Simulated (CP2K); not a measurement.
# CH4GeOSe (SMILES C1[O][GeH2][Se]1): PM6

Aim: the vertical electron affinity of CH4GeOSe at PM6, from 2 runs. 

The calculation is run with CP2K 2026.2.

2 further runs of the same task are left out: 1 that didn't finish, 1 set aside as unsound or not needed.

## Step 1: The system as given

CH4GeOSe has 8 atoms, charge 0, and is taken as a singlet. SMILES: `C1[O][GeH2][Se]1`. The shape comes from a force field and isn't a relaxed structure.

Bond lengths: C1–O2 1.378 Å, O2–Ge3 1.772 Å, C1–Se4 1.913 Å, Ge3–Se4 2.201 Å, C1–H5 1.117 Å, C1–H6 1.167 Å, Ge3–H7 1.608 Å, Ge3–H8 1.539 Å. Some angles: C1–O2–Ge3 97.3°, O2–C1–Se4 108.2°, O2–Ge3–Se4 84.3°, C1–Se4–Ge3 70.2°, O2–C1–H5 111.0°, O2–C1–H6 109.0°, Se4–C1–H5 112.0°, Se4–C1–H6 112.5°, O2–Ge3–H7 110.7°, O2–Ge3–H8 112.5°.

## Step 2: A single-point energy at PM6

File qs.inp:

```
&GLOBAL
  PROJECT_NAME qs
  RUN_TYPE ENERGY
  PRINT_LEVEL MEDIUM
&END GLOBAL

&FORCE_EVAL
  METHOD QS
  &DFT
    &QS
      METHOD PM6
      EPS_DEFAULT 1.0E-10
      &SE
        &COULOMB
          CUTOFF [angstrom] 50
          RC_RANGE [angstrom] 0
        &END COULOMB
        &EXCHANGE
          CUTOFF [angstrom] 50
          RC_RANGE [angstrom] 0
        &END EXCHANGE
      &END SE
    &END QS
    &POISSON
      PERIODIC NONE
      POISSON_SOLVER ANALYTIC
    &END POISSON
    &SCF
      SCF_GUESS ATOMIC
      EPS_SCF 1.0E-06
      MAX_SCF 30
      &OT
        MINIMIZER DIIS
        PRECONDITIONER FULL_ALL
      &END OT
      &OUTER_SCF
        EPS_SCF 1.0E-06
        MAX_SCF 8
      &END OUTER_SCF
    &END SCF
    &PRINT
      &MOMENTS
        PERIODIC F
        REFERENCE COM
        MAX_MOMENT 1
      &END MOMENTS
      &MO_CUBES
        NLUMO 3
        NHOMO -1
        WRITE_CUBE F
      &END MO_CUBES
      &HIRSHFELD OFF
      &END HIRSHFELD
    &END PRINT
  &END DFT
  &SUBSYS
    &CELL
      ABC 13.8 13.3 12.4
      PERIODIC NONE
    &END CELL
    &COORD
      C     -0.791200     0.812100     0.137600
      O      0.418400     0.823500    -0.521400
      Ge     0.869500    -0.857800    -0.190600
      Se    -1.042400    -0.924900     0.897800
      H     -0.832500     1.617000     0.910400
      H     -1.637200     1.097200    -0.614400
      H      2.136200    -0.921600     0.797300
      H      0.971400    -1.702500    -1.472500
    &END COORD
    &TOPOLOGY
      &CENTER_COORDINATES
      &END CENTER_COORDINATES
    &END TOPOLOGY
  &END SUBSYS
&END FORCE_EVAL
```

Run with:

```bash
$ OMP_NUM_THREADS=1 cp2k.psmp -i qs.inp > qs.out 2>&1
```

Output:

```text
CP2K| version string:                                       CP2K version 2026.2
[...]
 GLOBAL| Method name                                                        CP2K
[...]
 GLOBAL| Run type                                                         ENERGY
[...]
                             - Atoms:                                          8
[...]
                             - Spherical basis functions:                     20
[...]
 Number of electrons:                                                         24
[...]
     1 OT DIIS     0.15E+00    0.0     0.40407324       -21.4305598338 -2.14E+01
[...]
     8 OT DIIS     0.15E+00    0.0     0.00000050       -25.3320619821 -1.25E-10
  *** SCF run converged in     8 steps ***
  Core-core repulsion energy [eV]:                           1301.27983824433272
  Core Hamiltonian energy [eV]:                             -1097.10631944423926
  Two-electron integral energy [eV]:                        -1786.98796254367721
  Electronic energy [eV]:                                   -1990.60030071607798
  Total energy [eV]:                                         -689.32046247174515
  Atomic reference energy [eV]:                               688.52999238196060
  Heat of formation [kcal/mol]:                               -18.22867475941822
[...]
 SE_DIPOLE| Moment [Debye]         -0.27958301       1.75412482      -0.35950651
 SE_DIPOLE| Derivative [a.u.]       0.00000000       0.00000000       0.00000000
 *** WARNING in qs_scf_post_se.F:140 :: Printing of MO cube files not ***
 *** implemented for Semi-Empirical method.                           ***
 ENERGY| Total FORCE_EVAL ( QS ) energy [hartree]            -25.332061982053908
[...]
```

Run time: 0.83 s. Hardware: 1 thread of Arm Neoverse N1, shared host; peak memory 0.14 GiB.

## Step 3: The doublet anion

Edit qs.inp of step 2 so:

```diff
@@ -1,3 +1,3 @@
 &GLOBAL
-  PROJECT_NAME qs
+  PROJECT qs
   RUN_TYPE ENERGY
@@ -7,4 +7,7 @@
 &FORCE_EVAL
-  METHOD QS
+  METHOD Quickstep
   &DFT
+    CHARGE -1
+    MULTIPLICITY 2
+    LSD T
     &QS
@@ -23,2 +26,3 @@
     &END QS
+    ! cluster boundary conditions
     &POISSON
@@ -30,12 +34,13 @@
       EPS_SCF 1.0E-06
-      MAX_SCF 30
-      &OT
-        MINIMIZER DIIS
-        PRECONDITIONER FULL_ALL
-      &END OT
-      &OUTER_SCF
-        EPS_SCF 1.0E-06
-        MAX_SCF 8
-      &END OUTER_SCF
+      MAX_SCF 80
+      ADDED_MOS 2
+      &DIAGONALIZATION
+        ALGORITHM STANDARD
+      &END DIAGONALIZATION
+      &MIXING
+        METHOD DIRECT_P_MIXING
+        ALPHA 0.4
+      &END MIXING
     &END SCF
+    ! extra output
     &PRINT
@@ -46,7 +51,11 @@
       &END MOMENTS
-      &MO_CUBES
-        NLUMO 3
-        NHOMO -1
-        WRITE_CUBE F
-      &END MO_CUBES
+      &MO ON
+        ENERGIES T
+        OCCUPATION_NUMBERS T
+        NDIGITS 6
+        &EACH
+          QS_SCF 0
+        &END EACH
+        ADD_LAST NUMERIC
+      &END MO
       &HIRSHFELD OFF
@@ -55,2 +64,3 @@
   &END DFT
+  ! structure
   &SUBSYS
```

Run with:

```bash
$ OMP_NUM_THREADS=1 cp2k.psmp -i qs.inp > qs.out 2>&1
```

Output:

```text
CP2K| version string:                                       CP2K version 2026.2
[...]
 GLOBAL| Method name                                                        CP2K
[...]
 GLOBAL| Run type                                                         ENERGY
[...]
                             - Atoms:                                          8
[...]
                             - Spherical basis functions:                     20
[...]
 Number of electrons:                                                         13
[...]
     1 P_Mix/Diag. 0.40E+00    0.0     0.35690183       -20.7931932692 -2.08E+01
[...]
    27 DIIS/Diag.  0.14E-06    0.0     0.00000082       -25.3766743910  2.80E-12
  *** SCF run converged in    27 steps ***
  Core-core repulsion energy [eV]:                           1301.27983824433272
  Core Hamiltonian energy [eV]:                             -1119.10887198364594
  Two-electron integral energy [eV]:                        -1745.41078823561975
  Electronic energy [eV]:                                   -1991.81426610145581
  Total energy [eV]:                                         -690.53442785712321
  Atomic reference energy [eV]:                               688.52999238196060
  Heat of formation [kcal/mol]:                               -46.22338381321251
[...]
 SE_DIPOLE| Moment [Debye]          0.23035255       0.64470046      -0.32938583
 SE_DIPOLE| Derivative [a.u.]       0.00000000       0.00000000       0.00000000
 ENERGY| Total FORCE_EVAL ( QS ) energy [hartree]            -25.376674391028672
[...]
```

Wall time 0.48 s (1 thread of Arm Neoverse N1, shared host); peak memory 0.13 GiB.

## Step 4: What came out

Level: PM6.

| quantity | value |
| --- | --- |
| singlet CH4GeOSe: total energy | -25.33206 Eh |
| singlet CH4GeOSe: dipole moment | 1.81 D |
| singlet CH4GeOSe: heat of formation | -18.2 kcal/mol |
| doublet anion: total energy | -25.37667 Eh |
| doublet anion: HOMO energy (highest over α and β) | -1.34 eV |
| doublet anion: LUMO energy (lowest over α and β) | 4.49 eV |
| doublet anion: heat of formation | -46.2 kcal/mol |
| vertical electron affinity (to the doublet anion) | 1.214 eV |

What this shows: At fixed nuclei the extra electron is bound by 1.21 eV (117 kJ/mol). A minimal valence basis can't be trusted even for the sign of an electron affinity.
